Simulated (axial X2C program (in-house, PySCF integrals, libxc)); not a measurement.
**A two-component session on CuS⁺: EOM-EE-CCSD levels**

Aim: EOM-EE-CCSD levels of CuS⁺, with spin–orbit coupling in the Hamiltonian from the start.

Program: an in-house X2C program for linear molecules on PySCF integrals. Level of theory: two-component X2C with atomic mean-field terms, Cu dyall-acv3z, S dyall-av3z. These are calculated values, not measurements.

## 1. The job

The input, task.json:

```json
{
 "zs": [
  29,
  16
 ],
 "q": 1,
 "bas": [
  "dyall-acv3z",
  "dyall-av3z"
 ],
 "r0": 2.09,
 "eom": "ee",
 "thr": -2.0,
 "nmax": 88
}
```

Keys: zs atomic numbers; q charge; bas basis sets; r0 starting distance in Å; eom kind of EOM run; thr threshold in hartree for freezing inner shells (an s shell follows its p shell); nmax most natural virtual spinors.

Command:

```console
$ python soeom.py task.json out
```

Nuclei are Gaussian, cores are contracted, and the Gaunt term is on.

## 2. EOM-EE-CCSD at 2.094 Å

Reference: the closed shell CuS⁺; 16 electrons correlated, 88 virtual spinors; roots sought by Ω: 0: 5, 1: 4, 2: 3, 3: 1.

Output:

```text
two-component X2C + atomic mean field  HF
basis functions 183  fitting functions 967  grid points 5080
iter        total energy     max residual
   1      -2050.875574465     8.09e-01
   2      -2050.960919745     3.96e-02
   3      -2050.970664718     7.08e-02
   4      -2050.975649746     2.50e-02
   5      -2050.976783564     5.00e-03
   6      -2050.976975093     3.87e-03
   7      -2050.977007866     8.23e-04
   8      -2050.977009677     1.54e-04
   9      -2050.977010156     1.46e-04
  10      -2050.977010232     4.42e-05
  11      -2050.977010249     8.58e-06
  12      -2050.977010251     7.02e-06
  13      -2050.977010251     1.11e-06
converged
one-electron -3079.14550809  Coulomb 1002.95038058  exact exchange -91.47073822  xc functional 0.00000000  nuclear repulsion 117.25798752  atomic mean-field constant -0.56913204
correlated 16  virtual 280  natural virtual 88  E(MP2) -0.679109999  MP2 remainder -0.136218156
iter   CCSD correlation   residual
   1     -0.460554650   3.11e-01
   2     -0.496025199   2.47e-01
   3     -0.507467983   1.01e-01
   4     -0.512365424   7.64e-02
   5     -0.514241495   4.83e-02
   6     -0.516646488   3.13e-02
   7     -0.517414722   1.73e-02
   8     -0.517199576   1.06e-02
   9     -0.517873630   7.39e-03
  10     -0.517885134   5.01e-03
  11     -0.517857681   2.45e-03
  12     -0.517898374   1.46e-03
  13     -0.517876514   9.40e-04
  14     -0.517873598   5.58e-04
  15     -0.517875471   2.95e-04
  16     -0.517875395   1.54e-04
  17     -0.517876392   8.12e-05
  18     -0.517876773   4.68e-05
  19     -0.517875555   3.10e-05
  20     -0.517875755   2.10e-05
  21     -0.517875391   1.50e-05
  22     -0.517874786   9.61e-06
  23     -0.517874753   5.98e-06
  24     -0.517874687   3.27e-06
  25     -0.517874616   2.10e-06
  26     -0.517874619   1.42e-06
(T) -0.026319439  T1 0.0568  D1 0.1270  max T2 0.362
EOM-EE-CCSD roots
2*Omega      energy/Eh   energy/eV  one-particle weight
    0       0.10222123      2.7816      0.224
    0       0.10410580      2.8329      0.870
    0       0.11595342      3.1553      0.520
    0       0.11636280      3.1664      0.207
    0       0.11726962      3.1911      0.173
    2      -0.01907505     -0.5191      0.960
    2       0.03965646      1.0791      0.917
    2       0.11011528      2.9964      0.857
    2       0.11962474      3.2552      0.792
    4       0.02244221      0.6107      0.956
    4       0.02612421      0.7109      0.948
    4       0.12071537      3.2848      0.884
    6       0.10470600      2.8492      0.871
```

T1 in the output is the amplitude norm over the root of the electron number; divide by √2 for the Lee–Taylor value.

| Ω | excitation (eV) | hole | particle | singles weight |
| --- | --- | --- | --- | --- |
| 1 | -0.519 | 86% S pπ, 9% Cu dπ | 89% S pπ, 6% Cu dπ | 0.96 |
| 2 | 0.611 | 81% S pπ, 14% Cu dπ | 88% S pπ, 7% Cu dπ | 0.96 |
| 2 | 0.711 | 70% S pσ, 13% Cu dσ, 10% Cu sσ | 87% S pπ, 7% Cu dπ | 0.95 |
| 1 | 1.079 | 66% S pσ, 17% Cu dσ, 10% Cu sσ | 87% S pπ, 7% Cu dπ | 0.92 |
| 0⁻ | 2.833 | 86% Cu dπ, 10% Cu dδ | 80% S pπ, 11% Cu pπ, 8% Cu dπ | 0.87 |
| 3 | 2.849 | 87% Cu dπ, 10% Cu dδ | 80% S pπ, 10% Cu pπ, 8% Cu dπ | 0.87 |
| 1 | 2.996 | 100% Cu dδ | 80% S pπ, 11% Cu pπ, 8% Cu dπ | 0.86 |
| 1 | 3.255 | 51% Cu dπ, 35% Cu dσ, 8% S pσ | 81% S pπ, 10% Cu pπ, 8% Cu dπ | 0.79 |
| 2 | 3.285 | 64% Cu dσ, 15% S pσ, 14% Cu dπ | 82% S pπ, 9% Cu pπ, 7% Cu dπ | 0.88 |

Wall time 1.8 min (1 thread of Arm Neoverse V1, shared host); peak memory 0.96 GiB.

## 3. Outcome

```
              quantity                          value
lowest root at 2.094 Å               Ω = 1, -0.519 eV
             next root  Ω = 2, about 9110 cm⁻¹ higher
   T1 of the reference                          0.040
```

The lowest root lies 0.52 eV below the closed-shell reference. Errors of 0.1 to 0.3 eV are usual at this size, and roots led by higher excitations are left out, so the list is incomplete, and low states of that kind can be missing. The reference has multireference character, which lowers the reliability.
